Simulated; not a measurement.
# Ba2AgSbO5 (element-swapped structure): how the settings move a single-point run

Question: which choices in the input matter for Ba2AgSbO5 (element-swapped structure)?

Program: an electronic-structure code. Level of theory: reference: DFT PBE, plane waves, PAW, scalar-relativistic, no spin polarisation. These are calculated values, not measurements.

### Step 1. The starting structure

It takes space group P4/mmm (No. 123, tetragonal). Conventional cell: a = 3.860 Å, b = 3.860 Å, c = 9.566 Å, α = 90.00°, β = 90.00°, γ = 90.00°. O (site symmetry 4/mmm) has 4 Sb at 2.73 Å and 2 Ba at 2.95 Å as nearest neighbours. Ag (site symmetry 4/mmm) has 6 O at 1.91 to 1.93 Å as nearest neighbours. O (site symmetry mmm) is surrounded by 2 Ag at 1.93 Å and 4 Ba at 2.66 Å. Sb (site symmetry 4/mmm) has 6 O at 2.73 to 2.87 Å as nearest neighbours. Around O (site symmetry 4mm) lie 1 Ag at 1.91 Å and 4 Ba at 2.73 Å. Ba (site symmetry 4mm) has 9 O at 2.66 to 2.95 Å as nearest neighbours.

Coordinates:

```cif
data_structure
_symmetry_space_group_name_H-M 'P4/mmm'
_symmetry_Int_Tables_number 123
_cell_length_a 3.8604
_cell_length_b 3.8604
_cell_length_c 9.5657
_cell_angle_alpha 90.000
_cell_angle_beta 90.000
_cell_angle_gamma 90.000
_cell_volume 142.55
loop_
_atom_site_label
_atom_site_type_symbol
_atom_site_symmetry_multiplicity
_atom_site_Wyckoff_symbol
_atom_site_fract_x
_atom_site_fract_y
_atom_site_fract_z
_atom_site_occupancy
O1 O 1 c 0.50000 0.50000 0.00000 1
Ag1 Ag 1 b 0.00000 0.00000 0.50000 1
O2 O 2 e 0.50000 0.00000 0.50000 1
Sb1 Sb 1 a 0.00000 0.00000 0.00000 1
O3 O 2 g 0.00000 0.00000 0.30000 1
Ba1 Ba 2 h 0.50000 0.50000 0.30800 1
```

### Step 2. Reference

input.yaml

```yaml
crystal:
  lattice:
    - [3.860354, 0.0, 0.0]
    - [0.0, 3.860354, 0.0]
    - [0.0, 0.0, 9.565657]
  atoms:
    - { symbol: O, position: [0.5, 0.5, 0.0] }
    - { symbol: Ag, position: [0.0, 0.0, 0.5] }
    - { symbol: O, position: [0.5, 0.0, 0.5] }
    - { symbol: O, position: [0.0, 0.5, 0.5] }
    - { symbol: Sb, position: [0.0, 0.0, 0.0] }
    - { symbol: O, position: [0.0, 0.0, 0.3] }
    - { symbol: O, position: [0.0, 0.0, 0.7] }
    - { symbol: Ba, position: [0.5, 0.5, 0.308] }
    - { symbol: Ba, position: [0.5, 0.5, 0.692] }
  symmetry: { tolerance: 0.0003 }
kpoints:
  mp_grid: { grid: [5, 5, 2], shift: [0, 0, 0] }
magnetization:
  spin_polarized: false
scf:
  occupations: { method: fermi_dirac, width: 0.091 }
hamiltonian:
  pseudopotentials: { kind: paw }
  xc: pbe
basis:
  ecutwfc: 420
output:
  forces: true
  stress: true
  eigenvalues: true
```

The run is started by

```sh
$ dft run input.yaml --threads 1 --pin off --max-ram 2560MiB --backend cpu --events-out ev --progress --plain --runs-dir out
```

What it wrote, shortened:

```text
Warning: RAYON_NUM_THREADS=1 ignored (pool sized by the plan → 1); use --threads N
[...]
Pseudopotentials: kind: paw
Pseudopotential: O, paw, valence charge 6, recommended cutoff 420 eV (normal), O.paw
Pseudopotential: Ag, paw, valence charge 19, recommended cutoff 420 eV (normal), Ag.paw
Pseudopotential: Sb, paw, valence charge 15, recommended cutoff 420 eV (normal), Sb.paw
Pseudopotential: Ba, paw, valence charge 10, recommended cutoff 420 eV (normal), Ba.paw
Functional definition: PBE
[...]
Crystal: 9 atoms, lattice volume = 142.551 Å³
Basis set: ecut = 420 eV, 2799 PW (Γ), exchange–correlation on 54×54×128 points (8 copies of the dense FFT grid, shifted against one another)
Bands: 51, of which v1, the nominal top of the filled ones, is band 42 counted from 1 (41 counted from 0)
Symmetry: 16 space group operations
Space group: P4/mmm (ITA 123), of the structure as read, at distance tolerance 1.6e-3 Å
k-points: 12 of 50
[...]
SCF iter   1: F=—  HF=-28808.182705 eV  |F-HF|=—  |Δ(HF+E_count)|=         —  Δρ=8.96e-3  dr2=2.83e-1  ethr=1.77e-3  ⟨swp⟩=8.3  Hψ=2624  notcnv=0  defer=6
[...]
SCF iter   8: F=-28808.142596 eV  HF=-28808.142596 eV  |F-HF|=6.66e-9  |Δ(HF+E_count)|=   8.06e-8  Δρ=3.16e-6  dr2=2.28e-8  ethr=1.19e-10  ⟨swp⟩=12.4  Hψ=2883  notcnv=0
[...]
SCF converged after 8 iterations
Free energy (F): -28808.142596 eV
[...]
E sigma→0 (E₀):  -28808.119341 eV
Entropy (-TS):   -0.046509 eV (-5.168 meV/atom)
Fermi energy:    10.736705 eV
[...]
--- Forces (eV/Å), atoms counted from 1 ---
  atom   1  O      0.00000000     0.00000000     0.00000000
  atom   2  Ag    -0.00000000    -0.00000000     0.00000000
  atom   3  O     -0.00000000     0.00000000     0.00000000
  atom   4  O      0.00000000     0.00000000     0.00000000
  atom   5  Sb    -0.00000000    -0.00000000     0.00000000
  atom   6  O      0.00000000     0.00000000    -3.89050008
  atom   7  O      0.00000000     0.00000000     3.89050008
  atom   8  Ba     0.00000000     0.00000000    -1.51960767
[...]
--- Stress (GPa, compression-positive) ---
       15.551908       0.000000       0.000000
        0.000000      15.551908       0.000000
        0.000000       0.000000      15.906082
  P = ⅓ Tr σ = 15.6700 GPa (156.700 kbar)
--- Band table (eV; the first three rows and the last of 12) ---
[...]
```

Wall time 7.2 s (1 thread of Arm Neoverse V1, shared host); peak memory 0.44 GiB.

### Step 3. Changing settings: n_extra_bands 2

input.yaml: that of step 2 with these lines changed.

```diff
@@ -22,2 +22,3 @@
   occupations: { method: fermi_dirac, width: 0.091 }
+  n_extra_bands: 2
 hamiltonian:
```

The run is started by

```sh
$ dft run input.yaml --threads 1 --pin off --max-ram 2560MiB --backend cpu --events-out ev --progress --plain --runs-dir out
```

What it wrote, shortened:

```text
Warning: RAYON_NUM_THREADS=1 ignored (pool sized by the plan → 1); use --threads N
scf.n_extra_bands = 2 over 42 filled bands (N_el = 84.0): the run solves 44 bands
[...]
[... 6 set-up lines as earlier in the session ...]
[...]
Crystal: 9 atoms, lattice volume = 142.551 Å³
Basis set: ecut = 420 eV, 2799 PW (Γ), exchange–correlation on 54×54×128 points (8 copies of the dense FFT grid, shifted against one another)
Bands: 44, of which v1, the nominal top of the filled ones, is band 42 counted from 1 (41 counted from 0)
[... 1 set-up line as earlier in the session ...]
[...]
SCF converged after 8 iterations
Free energy (F): -28808.142596 eV
[...]
E sigma→0 (E₀):  -28808.119341 eV
Entropy (-TS):   -0.046509 eV (-5.168 meV/atom)
Fermi energy:    10.736702 eV
[...]
--- Forces (eV/Å), atoms counted from 1 ---
  atom   1  O      0.00000000     0.00000000     0.00000000
  atom   2  Ag    -0.00000000     0.00000000     0.00000000
  atom   3  O     -0.00000000    -0.00000000     0.00000000
  atom   4  O      0.00000000     0.00000000     0.00000000
  atom   5  Sb    -0.00000000     0.00000000     0.00000000
  atom   6  O      0.00000000     0.00000000    -3.89050557
  atom   7  O      0.00000000     0.00000000     3.89050557
  atom   8  Ba     0.00000000     0.00000000    -1.51960142
[...]
--- Stress (GPa, compression-positive) ---
       15.551918       0.000000       0.000000
        0.000000      15.551918       0.000000
        0.000000       0.000000      15.906090
  P = ⅓ Tr σ = 15.6700 GPa (156.700 kbar)
--- Band table (eV; the first three rows and the last of 12) ---
[...]
```

Wall time 7.3 s (1 thread of Arm Neoverse V1, shared host); peak memory 0.43 GiB.

Energy and cycle count are those of the reference, so the change (band count) left the result and the number of cycles as they were.

### Step 4. Changed: dr2_threshold 1.0e-08, mixing.algorithm msr1, mixing.beta 0.2, accuracy medium

input.yaml: that of step 2 with these lines changed.

```diff
@@ -22,2 +22,4 @@
   occupations: { method: fermi_dirac, width: 0.091 }
+  convergence: { dr2_threshold: 1.0e-08 }
+  mixing: { algorithm: msr1, beta: 0.2 }
 hamiltonian:
@@ -31 +33,2 @@
   eigenvalues: true
+accuracy: medium
```

The run is started by

```sh
$ dft run input.yaml --threads 1 --pin off --max-ram 2560MiB --backend cpu --events-out ev --progress --plain --runs-dir out
```

What it wrote, shortened:

```text
Warning: output.stress: scf.convergence.dr2_threshold = 1e-8 eV is looser than the 9e-10 eV advised for a printed stress (1e-10 eV for each atom of the cell: 9). What an SCF threshold leaves in a stress goes as its square root, and in the free energy as the threshold itself, and one [...]
Warning: RAYON_NUM_THREADS=1 ignored (pool sized by the plan → 1); use --threads N
[...]
[... 6 set-up lines as earlier in the session ...]
[...]
Crystal: 9 atoms, lattice volume = 142.551 Å³
Basis set: ecut = 420 eV, 2799 PW (Γ), exchange–correlation on 54×54×128 points (8 copies of the dense FFT grid, shifted against one another)
[...]
SCF iter   9: F=-28808.142596 eV  HF=-28808.142596 eV  |F-HF|=2.87e-10  |Δ(HF+E_count)|=   1.54e-9  Δρ=9.64e-7  dr2=1.02e-9  ethr=1.19e-11  ⟨swp⟩=11.5  Hψ=2838  notcnv=0
[...]
SCF converged after 9 iterations
Free energy (F): -28808.142596 eV
[...]
E sigma→0 (E₀):  -28808.119341 eV
Entropy (-TS):   -0.046509 eV (-5.168 meV/atom)
Fermi energy:    10.736716 eV
[...]
--- Forces (eV/Å), atoms counted from 1 ---
  atom   1  O      0.00000000     0.00000000     0.00000000
  atom   2  Ag    -0.00000000    -0.00000000     0.00000000
  atom   3  O      0.00000000     0.00000000     0.00000000
  atom   4  O      0.00000000    -0.00000000     0.00000000
  atom   5  Sb    -0.00000000     0.00000000     0.00000000
  atom   6  O      0.00000000     0.00000000    -3.89045958
  atom   7  O      0.00000000     0.00000000     3.89045958
  atom   8  Ba    -0.00000000     0.00000000    -1.51984922
[...]
--- Stress (GPa, compression-positive) ---
       15.551861       0.000000       0.000000
        0.000000      15.551861       0.000000
        0.000000       0.000000      15.906152
  P = ⅓ Tr σ = 15.6700 GPa (156.700 kbar)
--- Band table (eV; the first three rows and the last of 12) ---
[...]
```

It took 7.4 s on 1 thread of Arm Neoverse V1, shared host; peak memory 0.44 GiB.

With the changed convergence setting and mixing the energy agrees within 0.5 meV/atom. Cost: 9 SCF cycles against 8.

### Step 5. The same system, input altered

input.yaml: that of step 2 with these lines changed.

```diff
@@ -17,3 +17,3 @@
 kpoints:
-  mp_grid: { grid: [5, 5, 2], shift: [0, 0, 0] }
+  mp_grid: { grid: [2, 2, 1], shift: [0, 0, 0] }
 magnetization:
@@ -21,3 +21,3 @@
 scf:
-  occupations: { method: fermi_dirac, width: 0.091 }
+  occupations: { method: cold, width: 0.15 }
 hamiltonian:
@@ -31 +31,6 @@
   eigenvalues: true
+  write_density: true
+  write_potential: true
+  elf: true
+  volumetric_format: npy
+total_charge: 1
```

The run is started by

```sh
$ dft run input.yaml --threads 1 --pin off --max-ram 2560MiB --backend cpu --events-out ev --progress --plain --runs-dir out
```

What it wrote, shortened:

```text
Warning: RAYON_NUM_THREADS=1 ignored (pool sized by the plan → 1); use --threads N
[...]
[... 6 set-up lines as earlier in the session ...]
[...]
Crystal: 9 atoms, lattice volume = 142.551 Å³
Basis set: ecut = 420 eV, 2799 PW (Γ), exchange–correlation on 54×54×128 points (8 copies of the dense FFT grid, shifted against one another)
Bands: 51, of which v1, the nominal top of the filled ones, is band 42 counted from 1 (41 counted from 0)
[... 1 set-up line as earlier in the session ...]
[...]
Free energy (F): -28817.958261 eV
[...]
E sigma→0 (E₀):  -28817.963340 eV
Entropy (-TS):   0.015236 eV (1.693 meV/atom)
Fermi energy:    9.798022 eV
[...]
--- Forces (eV/Å), atoms counted from 1 ---
  atom   1  O     -0.00000000     0.00000000     0.00000000
  atom   2  Ag    -0.00000000    -0.00000000     0.00000000
  atom   3  O      0.00000000     0.00000000     0.00000000
  atom   4  O      0.00000000     0.00000000     0.00000000
  atom   5  Sb    -0.00000000    -0.00000000     0.00000000
  atom   6  O     -0.00000000     0.00000000    -3.52622614
  atom   7  O     -0.00000000     0.00000000     3.52622614
  atom   8  Ba    -0.00000000    -0.00000000    -0.73569932
[...]
--- Stress (GPa, compression-positive) ---
       20.809467       0.000000       0.000000
        0.000000      20.809467       0.000000
        0.000000       0.000000      12.257903
  P = ⅓ Tr σ = 17.9589 GPa (179.589 kbar)
--- Band table (eV) ---
[...]
```

Wall time 4.5 s (1 thread of Arm Neoverse V1, shared host); peak memory 0.4 GiB.

### Step 6. A look at that input

This run ends as converged. That alone doesn't make the input a sound one.

In the input, total_charge is 1. The net charge is not the one intended, so the run treats another number of electrons.

To undo it: delete total_charge (the default then holds).

A change of charge puts the total energy on another scale; the pressure goes from 15.7 to 18.0 GPa and the largest force goes from 3.89 to 3.53 eV/Å. The k-point mesh and smearing changed too.

### Step 7. Changed: eigensolver.kind davidson

input.yaml: that of step 2 with these lines changed.

```diff
@@ -22,2 +22,3 @@
   occupations: { method: fermi_dirac, width: 0.091 }
+  eigensolver: { kind: davidson }
 hamiltonian:
@@ -31 +32,5 @@
   eigenvalues: true
+  write_density: true
+  write_potential: true
+  elf: true
+  volumetric_format: npy
```

The run is started by

```sh
$ dft run input.yaml --threads 1 --pin off --max-ram 2560MiB --backend cpu --events-out ev --progress --plain --runs-dir out
```

What it wrote, shortened:

```text
Warning: RAYON_NUM_THREADS=1 ignored (pool sized by the plan → 1); use --threads N
[...]
[... 6 set-up lines as earlier in the session ...]
[...]
Crystal: 9 atoms, lattice volume = 142.551 Å³
Basis set: ecut = 420 eV, 2799 PW (Γ), exchange–correlation on 54×54×128 points (8 copies of the dense FFT grid, shifted against one another)
Bands: 51, of which v1, the nominal top of the filled ones, is band 42 counted from 1 (41 counted from 0)
[... 1 set-up line as earlier in the session ...]
[...]
SCF converged after 8 iterations
Free energy (F): -28808.142596 eV
[...]
E sigma→0 (E₀):  -28808.119341 eV
Entropy (-TS):   -0.046509 eV (-5.168 meV/atom)
Fermi energy:    10.736717 eV
[...]
--- Forces (eV/Å), atoms counted from 1 ---
  atom   1  O      0.00000000     0.00000000     0.00000000
  atom   2  Ag    -0.00000000     0.00000000     0.00000000
  atom   3  O      0.00000000     0.00000000     0.00000000
  atom   4  O      0.00000000    -0.00000000     0.00000000
  atom   5  Sb    -0.00000000     0.00000000     0.00000000
  atom   6  O      0.00000000     0.00000000    -3.89050968
  atom   7  O      0.00000000     0.00000000     3.89050968
  atom   8  Ba     0.00000000     0.00000000    -1.51969608
[...]
--- Stress (GPa, compression-positive) ---
       15.551983       0.000000       0.000000
        0.000000      15.551983       0.000000
        0.000000       0.000000      15.906186
  P = ⅓ Tr σ = 15.6701 GPa (156.701 kbar)
--- Band table (eV; the first three rows and the last of 12) ---
[...]
```

Run time: 12 s. Hardware: 1 thread of Arm Neoverse V1, shared host; peak memory 0.42 GiB.

Energy and cycle count are those of the reference, so the change (solver) left the result and the number of cycles as they were.

### Step 8. All runs together

| run | ending | energy change | pressure (GPa) | gap (eV) | force (eV/Å) | cycles | time |
| --- | --- | --- | --- | --- | --- | --- | --- |
| reference | converged | 0 | 15.7 | 0.00 | 3.89 | 8 | 7.2 s |
| 1: n_extra_bands 2 | converged | 0.0 meV/atom | 15.7 | 0.00 | 3.89 | 8 | 7.3 s |
| 2: dr2_threshold 1.0e-08, mixing.algorithm msr1, mixing.beta 0.2, accuracy medium | converged | 0.0 meV/atom | 15.7 | 0.00 | 3.89 | 9 | 7.4 s |
| 3: mp_grid.grid [2, 2, 1], occupations.method cold, occupations.width 0.15, total_charge 1 | converged | not comparable | 18.0 | 0.00 | 3.53 | 21 | 4.5 s |
| 4: eigensolver.kind davidson | converged | 0.0 meV/atom | 15.7 | 0.00 | 3.89 | 8 | 12 s |

Times don't compare one to one where runs were asked for different outputs or read a saved state (see the inputs); cycles may leave out searches for a lower state.

Residual by cycle in the longest SCF loop of each run; runs are numbered as in the table. The quantity is the density residual dr2, in eV.

| cycle | reference | run 1 | run 2 | run 3 | run 4 |
| --- | --- | --- | --- | --- | --- |
| 1 | 0.283 | 0.283 | 0.283 | 36.1 | 0.275 |
| 3 | 0.00751 | 0.0082 | 0.00154 | 9.63 | 0.00595 |
| 5 | 1.9e-5 | 2.4e-5 | 1.6e-5 | 1.56 | 1.5e-5 |
| 6 | 2.7e-6 | 2.8e-6 | 2.2e-6 | 4.72 | 2.1e-6 |
| 8 | 2.3e-8 | 2.4e-8 | 1.3e-8 | 1.59 | 1.3e-8 |
| 10 | - | - | - | 2.16 | - |
| 12 | - | - | - | 0.042 | - |
| 14 | - | - | - | 0.0328 | - |
| 16 | - | - | - | 3.7e-4 | - |
| 17 | - | - | - | 7.9e-5 | - |
| 19 | - | - | - | 1.0e-5 | - |
| 21 | - | - | - | 9.0e-9 | - |

Of the converged runs whose energies compare with the reference's, none moves it noticeably. The structure is not at rest: the sound run finds 16 GPa, so these are no properties of the relaxed crystal. 

The reference has limits of its own: its mesh is coarse for a cell with so small a gap or none; the structure is made up and not relaxed.
